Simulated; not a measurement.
**MoH2: from a guess to a relaxed structure**

Aim: relax a trial structure of MoH2 and see where it ends.

Computed with an electronic-structure code (DFT PBE, scalar-relativistic, plane waves, PAW, unless a step's input says otherwise).

### 1 The starting structure

It takes space group P4/mmm (No. 123, tetragonal). The conventional cell has a = 2.495 Å, b = 2.495 Å, c = 4.766 Å, α = 90.00°, β = 90.00°, γ = 90.00°. H (site symmetry 4mm) has 4 Mo at 2.18 Å and 1 H at 2.19 Å as nearest neighbours. Mo (site symmetry 4/mmm) is surrounded by 8 H at 2.18 Å and 4 Mo at 2.49 Å.

Coordinates:

```cif
data_structure
_symmetry_space_group_name_H-M 'P4/mmm'
_symmetry_Int_Tables_number 123
_cell_length_a 2.4945
_cell_length_b 2.4945
_cell_length_c 4.7659
_cell_angle_alpha 90.000
_cell_angle_beta 90.000
_cell_angle_gamma 90.000
_cell_volume 29.66
loop_
_atom_site_label
_atom_site_type_symbol
_atom_site_symmetry_multiplicity
_atom_site_Wyckoff_symbol
_atom_site_fract_x
_atom_site_fract_y
_atom_site_fract_z
_atom_site_occupancy
H1 H 2 h 0.50000 0.50000 0.27000 1
Mo1 Mo 1 a 0.00000 0.00000 0.00000 1
```

A structure generator made this guess: species swapped into a database cell of FeSi2 (P4/mmm, No. 123), with Mo on the Fe sites and H on the Si sites. Its size is a rough estimate.

### 2 The guess as it stands, on a coarse mesh

Contents of input.yaml:

```yaml
crystal:
  lattice:
    - [2.49450098, 0.0, 0.0]
    - [0.0, 2.49450098, 0.0]
    - [0.0, 0.0, 4.7659465]
  atoms:
    - { symbol: H, position: [0.5, 0.5, 0.27000001] }
    - { symbol: H, position: [0.5, 0.5, 0.72999999] }
    - { symbol: Mo, position: [0.0, 0.0, 0.0] }
basis:
  ecutwfc: 420
kpoints:
  mp_grid: { grid: [6, 6, 4] }
hamiltonian:
  xc: pbe
scf:
  occupations: { method: gaussian, width: 0.1 }
  lower_state_search: "off"
output:
  forces: true
  stress: true
  eigenvalues: true
```

Started as:

```console
dft run input.yaml --threads 1 --pin off --max-ram 2560MiB --backend cpu --events-out ev --progress --plain --runs-dir out
```

Log (excerpt; [...] marks lines left out):

```text
Warning: RAYON_NUM_THREADS=1 ignored (pool sized by the plan → 1); use --threads N
[...]
Pseudopotentials: kind: paw
Pseudopotential: H, paw, valence charge 1, recommended cutoff 420 eV (normal), H.paw
Pseudopotential: Mo, paw, valence charge 14, recommended cutoff 420 eV (normal), Mo.paw
Functional definition: PBE
[...]
Crystal: 3 atoms, lattice volume = 29.656 Å³
Basis set: ecut = 420 eV, 567 PW (Γ), exchange–correlation on 36×36×64 points (8 copies of the dense FFT grid, shifted against one another)
Bands: 12, of which v1, the nominal top of the filled ones, is band 8 counted from 1 (7 counted from 0)
Symmetry: 16 space group operations
Space group: P4/mmm (ITA 123), of the structure as read, at distance tolerance 3.1e-5 Å
k-points: 30 of 144
[...]
SCF iter   1: F=—  HF=-4985.505801 eV  |F-HF|=—  |Δ(HF+E_count)|=         —  Δρ=1.10e-2  dr2=3.69e-2  ethr=1.77e-3  ⟨swp⟩=5.7  Hψ=2161  notcnv=0
[...]
SCF iter   6: F=-4985.496240 eV  HF=-4985.496240 eV  |F-HF|=3.35e-8  |Δ(HF+E_count)|=   1.31e-7  Δρ=1.21e-5  dr2=8.32e-8  ethr=6.25e-10  ⟨swp⟩=5.0  Hψ=1766  notcnv=0
[...]
SCF converged after 6 iterations
Free energy (F): -4985.496240 eV
[...]
E sigma→0 (E₀):  -4985.490468 eV
Entropy (-TS):   -0.011543 eV (-3.848 meV/atom)
Fermi energy:    10.972976 eV
[...]
--- Forces (eV/Å), atoms counted from 1 ---
  atom   1  H      0.00000000     0.00000000    -0.85567991
  atom   2  H      0.00000000     0.00000000     0.85567991
  atom   3  Mo     0.00000000    -0.00000000     0.00000000
[...]
--- Stress (GPa, compression-positive) ---
        7.404707       0.000000       0.000000
        0.000000       7.404707       0.000000
        0.000000       0.000000     -13.285371
  P = ⅓ Tr σ = 0.5080 GPa (5.080 kbar)
--- Band table (eV; the first three rows and the last of 30) ---
  k-point 0: bands = ["-50.8211", "-24.7474", "-23.8659", "-23.8659", "1.7201", "5.8396", "6.5125", "6.7308", "12.8174", "12.8174", "14.8535", "16.8679"]
[...]
```

It took 0.78 s on 1 thread of Intel Xeon 6975P-C (Granite Rapids), shared host; peak memory 0.31 GiB.

From the probe: pressure 0.5 GPa, largest force 0.86 eV/Å, gap on this mesh none (metal). A guess like this is first relaxed loosely on the coarse mesh.

### 3 A loose first relaxation

Edit input.yaml of step 2 so:

```diff
@@ -22 +22,6 @@
   eigenvalues: true
+relax:
+  adjacent_minimum: "off"
+  f_tol: 0.04
+  max_steps: 70
+  cell: { stress_tol: 0.4 }
```

Started as:

```console
dft run input.yaml --threads 1 --pin off --max-ram 2560MiB --backend cpu --events-out ev --progress --plain --runs-dir out
```

Log:

```text
Warning: RAYON_NUM_THREADS=1 ignored (pool sized by the plan → 1); use --threads N
Engine: dft, x86_64-unknown-linux-gnu
[... 4 set-up lines as earlier in the session ...]
  parameter kappa = 0.804
  parameter beta = 0.06672455060314922
  exchange = pbe_x(kappa = kappa, mu = beta*pi^2/3)
  correlation = pbe_c(beta = beta)
Crystal: 3 atoms, lattice volume = 29.656 Å³
Basis set: ecut = 420 eV, 567 PW (Γ), exchange–correlation on 36×36×64 points (8 copies of the dense FFT grid, shifted against one another)
Bands: 12, of which v1, the nominal top of the filled ones, is band 8 counted from 1 (7 counted from 0)
[... 2 set-up lines as earlier in the session ...]
k-points: 30 of 144
Non-local potential: H, projectors of the file, l = 0: 2, l = 1: 1
Non-local potential: Mo, projectors of the file, l = 0: 3, l = 1: 2, l = 2: 2, l = 3: 1
PAW form: soft (Blöchl's): semilocal exchange-correlation on the pseudo side does not see the compensation charge
PAW one-centre angular grid: H, 110 points (default); XC on 64 Gauss nodes
PAW one-centre angular grid: Mo, 590 points (default); XC on 64 Gauss nodes
Initial density: superposition of atomic densities (neutral atoms: chi_scale 0, normalization atom), corrected by the library's trained network
Initial wavefunctions: pseudopotential atomic-orbital guess
Functional: x = pbe(κ = 0.804, μ = 0.2195149727645171), c = pbe(β = 0.06672455060314922)
SCF iter   1: F=—  HF=-4985.505801 eV  |F-HF|=—  |Δ(HF+E_count)|=         —  Δρ=1.10e-2  dr2=3.69e-2  ethr=1.77e-3  ⟨swp⟩=5.7  Hψ=2161  notcnv=0
preconditioner: auto → none  [metal: Δε(μ)=0.075 eV  Ē_g=7.032 eV  σ=0.100 eV  W_gap=0.38  n_scr=2 (ndim 8)  ℏωp=19.3 eV  f_vac=0.008  D(μ)=2.12/eV (n_scr^D=20)  sad-step TF]
SCF iter   2: F=—  HF=-4985.500016 eV  |F-HF|=—  |Δ(HF+E_count)|=   5.78e-3  Δρ=6.65e-3  dr2=1.53e-2  ethr=2.30e-4  ⟨swp⟩=1.0  Hψ=601  notcnv=0
SCF iter   3: F=—  HF=-4985.496179 eV  |F-HF|=—  |Δ(HF+E_count)|=   3.84e-3  Δρ=1.00e-3  dr2=1.97e-4  ethr=9.58e-5  ⟨swp⟩=2.1  Hψ=450  notcnv=0
SCF iter   4: F=—  HF=-4985.496232 eV  |F-HF|=—  |Δ(HF+E_count)|=   5.28e-5  Δρ=2.45e-4  dr2=3.02e-5  ethr=1.23e-6  ⟨swp⟩=2.3  Hψ=496  notcnv=0
SCF iter   5: F=—  HF=-4985.496240 eV  |F-HF|=—  |Δ(HF+E_count)|=   7.89e-6  Δρ=5.97e-5  dr2=1.94e-6  ethr=1.89e-7  ⟨swp⟩=2.2  Hψ=481  notcnv=0
SCF iter   6: F=-4985.496240 eV  HF=-4985.496240 eV  |F-HF|=3.31e-8  |Δ(HF+E_count)|=   1.33e-7  Δρ=1.21e-5  dr2=8.24e-8  ethr=6.25e-10  ⟨swp⟩=5.0  Hψ=1767  notcnv=0
SCF 1 converged in 6 iterations: F = -4985.496240 eV  dr2 = 8.24e-8
relax step   1: F+E_penalty+E_count = -4985.49623974 eV  Δ(F+E_penalty+E_count) = +0.000e0 eV  max|allowed force component| = 8.557e-1 eV/Å  Δτ_max = 0.0000 Å  P = +0.508 GPa  Ω = 29.656 Å³  (6 SCF iters, dr2 threshold 1.00e-7 eV, accepted)
Crystal: 3 atoms, lattice volume = 29.548 Å³
Basis set: ecut = 420 eV, 587 PW (Γ), exchange–correlation on 36×36×64 points (8 copies of the dense FFT grid, shifted against one another)
Initial density: handed on by an earlier stage of this run
Initial wavefunctions: those handed on with the density
iter 1 solved again at ethr=1.21e-4 eV; its pass at ethr=3.10e-3 eV (dr2=1.94e-2 eV) is discarded
SCF iter   1: F=—  HF=-4985.764250 eV  |F-HF|=—  |Δ(HF+E_count)|=         —  Δρ=1.10e-2  dr2=1.95e-2  ethr=1.21e-4  ⟨swp⟩=1.0  Hψ=2774  notcnv=0
preconditioner: auto → none  [metal: Δε(μ)=0.062 eV  Ē_g=7.344 eV  σ=0.100 eV  W_gap=0.33  n_scr=2 (ndim 8)  ℏωp=19.3 eV  f_vac=0.000  D(μ)=2.45/eV (n_scr^D=36)]
SCF iter   2: F=—  HF=-4985.763632 eV  |F-HF|=—  |Δ(HF+E_count)|=   6.18e-4  Δρ=5.30e-3  dr2=4.17e-3  ethr=1.21e-4  ⟨swp⟩=1.0  Hψ=360  notcnv=0
SCF iter   3: F=—  HF=-4985.763950 eV  |F-HF|=—  |Δ(HF+E_count)|=   3.19e-4  Δρ=3.47e-4  dr2=2.03e-5  ethr=2.61e-5  ⟨swp⟩=2.0  Hψ=440  notcnv=0
SCF iter   4: F=—  HF=-4985.763966 eV  |F-HF|=—  |Δ(HF+E_count)|=   1.58e-5  Δρ=6.34e-5  dr2=6.59e-7  ethr=1.27e-7  ⟨swp⟩=2.3  Hψ=581  notcnv=0
iter 5 did not close the SCF: its close was put off for the readings that it lacked (scf_convergence_deferred on its scf_iter line)
SCF iter   5: F=-4985.763967 eV  HF=-4985.763967 eV  |F-HF|=1.15e-8  |Δ(HF+E_count)|=   2.97e-7  Δρ=1.01e-5  dr2=2.32e-8  ethr=4.12e-9  ⟨swp⟩=2.2  Hψ=535  notcnv=0
SCF iter   6: F=-4985.763967 eV  HF=-4985.763967 eV  |F-HF|=1.15e-10  |Δ(HF+E_count)|=   1.74e-8  Δρ=1.25e-6  dr2=3.77e-10  ethr=1.45e-10  ⟨swp⟩=2.3  Hψ=1261  notcnv=0
the search or the solves at the SCF's close seem to have found levels that the self-consistency loop had missed (the run counts 1). By its estimate they hold under 1e-12 electrons; where the run keeps them, the occupations were computed again with them
SCF 2 converged in 6 iterations: F = -4985.763967 eV  dr2 = 3.77e-10
relax step   2: F+E_penalty+E_count = -4985.76396655 eV  Δ(F+E_penalty+E_count) = -2.677e-1 eV  max|allowed force component| = 6.669e-2 eV/Å  Δτ_max = 0.1938 Å  P = +1.449 GPa  Ω = 29.548 Å³  energy of the carried Pulay correction = +9.421e-5 eV  (6 SCF iters, dr2 threshold 3.00e-7 eV, accepted)
Crystal: 3 atoms, lattice volume = 29.780 Å³
Basis set: ecut = 420 eV, 611 PW (Γ), exchange–correlation on 36×36×64 points (8 copies of the dense FFT grid, shifted against one another)
iter 1 solved again at ethr=5.58e-6 eV; its pass at ethr=3.10e-3 eV (dr2=8.93e-4 eV) is discarded
SCF iter   1: F=—  HF=-4985.766682 eV  |F-HF|=—  |Δ(HF+E_count)|=         —  Δρ=1.22e-3  dr2=8.73e-4  ethr=5.58e-6  ⟨swp⟩=1.6  Hψ=2433  notcnv=0
preconditioner: auto → none  [metal: Δε(μ)=0.061 eV  Ē_g=7.228 eV  σ=0.100 eV  W_gap=0.33  n_scr=6 (ndim 8)  ℏωp=19.2 eV  f_vac=0.000  D(μ)=2.48/eV (n_scr^D=36)]
SCF iter   2: F=—  HF=-4985.766425 eV  |F-HF|=—  |Δ(HF+E_count)|=   2.57e-4  Δρ=4.21e-4  dr2=3.13e-5  ethr=5.45e-6  ⟨swp⟩=2.0  Hψ=460  notcnv=0
SCF iter   3: F=—  HF=-4985.766435 eV  |F-HF|=—  |Δ(HF+E_count)|=   9.39e-6  Δρ=1.66e-4  dr2=2.62e-6  ethr=1.96e-7  ⟨swp⟩=2.1  Hψ=462  notcnv=0
iter 4 did not close the SCF: its close was put off for the readings that it lacked (scf_convergence_deferred on its scf_iter line)
SCF iter   4: F=-4985.766436 eV  HF=-4985.766436 eV  |F-HF|=1.78e-9  |Δ(HF+E_count)|=   1.28e-6  Δρ=7.12e-6  dr2=1.12e-8  ethr=1.63e-8  ⟨swp⟩=2.1  Hψ=473  notcnv=0
iter 5 did not close the SCF: its close was put off for the readings that it lacked (scf_convergence_deferred on its scf_iter line)
SCF iter   5: F=-4985.766436 eV  HF=-4985.766436 eV  |F-HF|=1.11e-10  |Δ(HF+E_count)|=  5.25e-10  Δρ=1.43e-6  dr2=2.79e-10  ethr=7.00e-11  ⟨swp⟩=2.2  Hψ=548  notcnv=0
SCF iter   6: F=-4985.766436 eV  HF=-4985.766436 eV  |F-HF|=9.09e-13  |Δ(HF+E_count)|=  1.66e-10  Δρ=1.53e-7  dr2=5.81e-12  ethr=1.75e-12  ⟨swp⟩=1.0  Hψ=1020  notcnv=0
SCF 3 converged in 6 iterations: F = -4985.766436 eV  dr2 = 5.81e-12
relax step   3: F+E_penalty+E_count = -4985.76643591 eV  Δ(F+E_penalty+E_count) = -2.469e-3 eV  max|allowed force component| = 7.365e-3 eV/Å  Δτ_max = 0.0081 Å  P = -0.675 GPa  Ω = 29.780 Å³  energy of the carried Pulay correction = -1.071e-4 eV  (6 SCF iters, dr2 threshold 3.00e-7 eV, accepted)
[... from here on, the SCF cycles and remarks between the steps are left out ...]
relax step   4: F+E_penalty+E_count = -4985.77107317 eV  Δ(F+E_penalty+E_count) = -4.637e-3 eV  max|allowed force component| = 6.066e-3 eV/Å  Δτ_max = 0.0252 Å  P = -0.368 GPa  Ω = 29.086 Å³  energy of the carried Pulay correction = +4.984e-4 eV  (6 SCF iters, dr2 threshold 3.00e-7 eV, accepted)
relax step   5: F+E_penalty+E_count = -4985.78552020 eV  Δ(F+E_penalty+E_count) = -1.445e-2 eV  max|allowed force component| = 2.662e-2 eV/Å  Δτ_max = 0.0472 Å  P = +0.084 GPa  Ω = 27.600 Å³  energy of the carried Pulay correction = +1.842e-3 eV  (6 SCF iters, dr2 threshold 3.00e-7 eV, accepted)
relax step   6: F+E_penalty+E_count = -4985.81554705 eV  Δ(F+E_penalty+E_count) = -3.003e-2 eV  max|allowed force component| = 3.270e-2 eV/Å  Δτ_max = 0.0362 Å  P = -0.003 GPa  Ω = 26.266 Å³  energy of the carried Pulay correction = +3.110e-3 eV  (6 SCF iters, dr2 threshold 3.00e-7 eV, accepted)
relax step   7: F+E_penalty+E_count = -4985.83440474 eV  Δ(F+E_penalty+E_count) = -1.886e-2 eV  max|allowed force component| = 2.836e-6 eV/Å  Δτ_max = 0.0442 Å  P = +0.993 GPa  Ω = 24.875 Å³  energy of the carried Pulay correction = +4.499e-3 eV  (6 SCF iters, dr2 threshold 3.00e-7 eV, accepted)
relax step   8: F+E_penalty+E_count = -4985.83453634 eV  Δ(F+E_penalty+E_count) = -1.316e-4 eV  max|allowed force component| = 6.255e-3 eV/Å  Δτ_max = 0.0076 Å  P = -0.203 GPa  Ω = 25.163 Å³  energy of the carried Pulay correction = +4.205e-3 eV  (6 SCF iters, dr2 threshold 3.00e-7 eV, accepted)
relax step   9: F+E_penalty+E_count = -4985.83364866 eV  Δ(F+E_penalty+E_count) = +8.877e-4 eV  max|allowed force component| = 6.911e-3 eV/Å  Δτ_max = 0.0000 Å  P = -0.218 GPa  Ω = 25.163 Å³  stress off target by 4.22e-1 GPa  SCF on the basis re-selected at this cell (its energy is not comparable with the rows above)  (6 SCF iters)
relax step  10: F+E_penalty+E_count = -4985.83397345 eV  Δ(F+E_penalty+E_count) = -3.248e-4 eV  max|allowed force component| = 1.092e-3 eV/Å  Δτ_max = 0.0040 Å  P = -0.011 GPa  Ω = 25.037 Å³  energy of the carried Pulay correction = +1.302e-4 eV  (6 SCF iters, dr2 threshold 3.00e-7 eV, accepted)
iter 1 solved again at ethr=3.37e-8 eV; its pass at ethr=3.10e-3 eV (dr2=5.40e-6 eV) is discarded
SCF iter   1: F=—  HF=-4985.833830 eV  |F-HF|=—  |Δ(HF+E_count)|=         —  Δρ=2.11e-5  dr2=1.25e-8  ethr=3.37e-8  ⟨swp⟩=3.0  Hψ=3085  notcnv=0
preconditioner: auto → none  [insulator: Δε(μ)=0.159 eV  Ē_g=7.466 eV  σ=0.100 eV  W_gap=0.65  n_scr=6 (ndim 8)  ℏωp=21.0 eV  f_vac=0.000  D(μ)=1.93/eV (n_scr^D=20)  ε∞_Penn≈8.9]
SCF iter   2: F=—  HF=-4985.833849 eV  |F-HF|=—  |Δ(HF+E_count)|=   1.84e-5  Δρ=1.06e-5  dr2=2.87e-9  ethr=7.78e-11  ⟨swp⟩=2.1  Hψ=576  notcnv=0
iter 3 did not close the SCF: its close was put off for the readings that it lacked (scf_convergence_deferred on its scf_iter line)
SCF iter   3: F=-4985.833849 eV  HF=-4985.833849 eV  |F-HF|=3.46e-11  |Δ(HF+E_count)|=   1.86e-8  Δρ=6.03e-7  dr2=3.42e-11  ethr=1.79e-11  ⟨swp⟩=2.0  Hψ=479  notcnv=0
iter 4 did not close the SCF: its close was put off for the readings that it lacked (scf_convergence_deferred on its scf_iter line)
SCF iter   4: F=-4985.833849 eV  HF=-4985.833849 eV  |F-HF|=2.73e-12  |Δ(HF+E_count)|=  4.27e-11  Δρ=1.31e-7  dr2=9.35e-13  ethr=1.00e-12  ⟨swp⟩=1.1  Hψ=370  notcnv=0
iter 5 did not close the SCF: its close was put off for the readings that it lacked (scf_convergence_deferred on its scf_iter line)
SCF iter   5: F=-4985.833849 eV  HF=-4985.833849 eV  |F-HF|=0.00e0  |Δ(HF+E_count)|=  4.55e-12  Δρ=2.65e-8  dr2=4.63e-14  ethr=1.00e-12  ⟨swp⟩=1.0  Hψ=360  notcnv=0
iter 6 did not close the SCF: its close was put off for the readings that it lacked (scf_convergence_deferred on its scf_iter line)
SCF iter   6: F=-4985.833849 eV  HF=-4985.833849 eV  |F-HF|=9.09e-13  |Δ(HF+E_count)|=  9.09e-13  Δρ=3.80e-9  dr2=4.48e-15  ethr=1.00e-12  ⟨swp⟩=1.0  Hψ=360  notcnv=0
SCF iter   7: F=-4985.833849 eV  HF=-4985.833849 eV  |F-HF|=0.00e0  |Δ(HF+E_count)|=  9.09e-13  Δρ=1.02e-9  dr2=1.92e-16  ethr=1.00e-12  ⟨swp⟩=1.0  Hψ=840  notcnv=0
SCF 11 converged in 7 iterations: F = -4985.833849 eV  dr2 = 1.92e-16
relax step  11: F+E_penalty+E_count = -4985.83384882 eV  Δ(F+E_penalty+E_count) = +1.246e-4 eV  max|allowed force component| = 1.112e-3 eV/Å  Δτ_max = 0.0000 Å  P = -0.014 GPa  Ω = 25.037 Å³  stress off target by 2.74e-2 GPa  SCF on the basis re-selected at this cell (its energy is not comparable with the rows above)  (7 SCF iters)
basis re-selected at this cell: Δ(F+E_penalty+E_count) = +1.246e-4 eV, ΔP = -0.002 GPa vs the last step (what re-selecting the basis moved, of the pressure what is left beyond the Pulay correction that the steps carried, after the strain that the cell walked since its last selection, with what the two solves' SCF thresholds leave and, on support functions, any second-order correction that the steps lacked; it is no measure of the basis error at this ecutwfc). This SCF's stress stands 2.74e-2 GPa from its target on what of the cell is left free (relax.cell.stress_tol is 4.00e-1 GPa) and its largest allowed force component is 1.11e-3 eV/Å (relax.f_tol is 4.00e-2 eV/Å): within both
SCF converged after 7 iterations
Free energy (F): -4985.833849 eV
Harris-Foulkes:  -4985.833849 eV  (|F-HF|=0.00e0)
Internal energy: -4985.824178 eV  (E = F + TS)
E sigma→0 (E₀):  -4985.829013 eV
Entropy (-TS):   -0.009671 eV (-3.224 meV/atom)
Fermi energy:    13.899330 eV
--- Per-component energies (eV) ---
  E_band       = -150.233880
  E_kinetic    = 468.562013
  E_local      = -1229.674605  (includes V_loc(G=0)·N_el)
  E_nonlocal   = 147.432402
  E_hartree    = 430.445605
  E_xc         = -200.812058
  E_vxc        = -251.492453  (∫ρ·V_xc dr)
  E_paw        = -3202.847458  (= ΣΔE_a)
  E_vpaw       = -145.950447  (= ΣTr[D̂ρ^β])
  E_aug_tail   = -0.001999  (compensation charges beyond the density's cutoff)
  E_ewald      = -1398.928077
  E_smearing   = -0.009671  (= −TS)
  E_closure    = 0.000000  (closes the sum)
  Σ components = -4985.833849   (vs F -4985.833849, Δ=0.00e0)
--- Forces (eV/Å), atoms counted from 1 ---
  atom   1  H     -0.00000000     0.00000000    -0.00111222
  atom   2  H      0.00000000     0.00000000     0.00111222
  atom   3  Mo    -0.00000000     0.00000000     0.00000000
  max |Σ_I F_I| component: 2.17e-19 eV/Å
--- Stress (GPa, compression-positive) ---
       -0.006968       0.000000       0.000000
        0.000000      -0.006968      -0.000000
        0.000000      -0.000000      -0.027420
  P = ⅓ Tr σ = -0.0138 GPa (-0.138 kbar)
--- Band table (eV; the first three rows and the last of 30) ---
  k-point 0: bands = ["-47.9013", "-21.7627", "-21.2825", "-21.2825", "3.2155", "8.9885", "9.8084", "11.6551", "15.3638", "15.3638", "16.8466", "24.1038"]
  k-point 1: bands = ["-47.9003", "-21.7852", "-21.2816", "-21.2816", "3.8170", "8.4598", "9.0151", "12.4096", "15.2141", "15.2141", "16.8514", "24.4747"]
  k-point 2: bands = ["-47.8994", "-21.8075", "-21.2807", "-21.2807", "4.8324", "6.9317", "9.0420", "13.0879", "15.0720", "15.0720", "16.8562", "23.0497"]
  k-point 29: bands = ["-47.4813", "-22.5968", "-22.5968", "-21.4098", "5.0417", "10.7868", "10.7868", "10.9817", "15.8521", "19.2627", "21.2518", "21.6008"]
--- Relaxed structure (9 steps of the walk, 9 accepted, 2 SCFs on fresh bases) ---
  F+E_penalty+E_count = -4985.83384882 eV   max|allowed force component| = 1.112e-3 eV/Å   (the final SCF, on the basis selected at the relaxed cell)
  cell:  # Å, volume = 25.0371 Å³
    - [2.5872655936377438, -3.880240696648562e-35, 0.0]
    - [-3.880240696648562e-35, 2.5872655936377438, 0.0]
    - [0.0, 0.0, 3.7402595479876286]
  atoms:
    - { symbol: H, position: [0.49999999999999994, 0.49999999999999994, 0.26234313196044723] }
    - { symbol: H, position: [0.49999999999999994, 0.49999999999999994, 0.7376568680395528] }
    - { symbol: Mo, position: [-2.4378519619799732e-36, 3.958367876410781e-37, -2.4265532928619135e-19] }
```

It took 6.7 s on 1 thread of Intel Xeon 6975P-C (Granite Rapids), shared host; peak memory 0.33 GiB.

The steps of the relaxation:

| step | E - E(step 1) (eV/cell) | largest force component (eV/Å) | pressure (GPa) | volume (Å³) |
| --- | --- | --- | --- | --- |
| 1 | 0.0000 | 0.8557 | 0.51 | 29.66 |
| 2 | -0.2677 | 0.0667 | 1.45 | 29.55 |
| 3 | -0.2702 | 0.0074 | -0.67 | 29.78 |
| 4 | -0.2748 | 0.0061 | -0.37 | 29.09 |
| 5 | -0.2893 | 0.0266 | 0.08 | 27.60 |
| 6 | -0.3193 | 0.0327 | 0.00 | 26.27 |
| 7 | -0.3382 | 0.0000 | 0.99 | 24.87 |
| 8 | -0.3383 | 0.0063 | -0.20 | 25.16 |
| 9 | -0.3374 | 0.0069 | -0.22 | 25.16 |
| 10 | -0.3377 | 0.0011 | -0.01 | 25.04 |
| 11 | -0.3376 | 0.0011 | -0.01 | 25.04 |

Step 1 is the start. Steps 9, 11 each repeat the geometry before them on a plane-wave basis chosen anew, so the energy can jump there without any move.

|  | before | after | change |
| --- | --- | --- | --- |
| a (Å) | 2.495 | 2.587 | +3.7 % |
| b (Å) | 2.495 | 2.587 | +3.7 % |
| c (Å) | 4.766 | 3.740 | -21.5 % |
| volume (Å³/atom) | 9.89 | 8.35 | -15.6 % |
| shortest distance (Å) | 2.183 | 1.778 | -18.6 % |
| space group (0.01 Å) | P4/mmm | P4/mmm | same |

The run keeps the 16 symmetry operations of the start, so it could not have lowered the symmetry.

(Part 1 of 2 ends here.)
